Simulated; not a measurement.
# PbTe2: a single-point run

Wanted: a converged single-point run for PbTe2, and a check of what comes out. The structure is shown as the input types it. The cell is built on a prototype (3R-MoS2 type) and needn't be the phase found in nature.

Computed with an electronic-structure code (density functional or hybrid calculation with the settings of its input, plane waves (as first typed), unless a step's input says otherwise).

3 further runs of the same task are left out: 3 that didn't finish.

### Step 1. Starting point

It takes space group R3m (No. 160, trigonal). Conventional cell: a = 4.336 Å, b = 4.336 Å, c = 18.305 Å, α = 90.00°, β = 90.00°, γ = 120.00°. Pb (site symmetry 3m) has 6 Te at 3.16 to 3.20 Å as nearest neighbours. Around Te (site symmetry 3m) lie 3 Pb at 3.20 Å and 3 Te at 3.33 Å. Te (site symmetry 3m) is surrounded by 3 Pb at 3.16 Å and 3 Te at 3.33 Å.

As a file:

```
CELL_PARAMETERS angstrom
2.16819 1.25180 6.10155
-2.16819 1.25180 6.10155
0.00000 -2.50361 6.10155
ATOMIC_POSITIONS crystal
Pb 0.99875 0.99875 0.99875
Te 0.44080 0.44080 0.44080
Te 0.22712 0.22712 0.22712
```

### Step 2. Running it

The input, input.yaml:

```yaml
crystal:
  lattice:
    - [2.1681873335, 1.2518035407, 6.1015454468]
    - [-2.1681873335, 1.2518035407, 6.1015454468]
    - [0.0, -2.5036070813, 6.1015454468]
  atoms:
    - { symbol: Pb, position: [-0.001252415, -0.001252415, -0.001252415] }
    - { symbol: Te, position: [0.4407994909, 0.4407994909, 0.4407994909] }
    - { symbol: Te, position: [0.2271195908, 0.2271195908, 0.2271195908] }
kpoints:
  mp_grid: { grid: [6, 6, 6] }
hamiltonian:
  xc: pbe
scf:
  occupations: { method: cold, width: 1.5 }
  n_extra_bands: 4
output:
  forces: true
  stress: true
  eigenvalues: true
```

Run with:

```
dft run input.yaml --threads 4 --pin off --max-ram 3686MiB --backend cpu --events-out ev --progress --plain --runs-dir out
```

**Question.** How will this run end, and is anything wrong with its input?

The run converged and reported no error. That alone doesn't make the input a sound one.

In the input, scf.occupations.method is cold; scf.occupations.width is 1.5. A smearing this wide moves electrons out of filled levels into empty ones.

To check: set scf.occupations.method to fermi_dirac and scf.occupations.width to 0.02.

Time and hardware: of two timed runs behind this (inputs of 3 atoms), the shorter needed 5.5 s of wall time and the longer 6.9 s, on 4 threads (processor not recorded). For example: PBE single point, 6.9 s. The program was a development build.
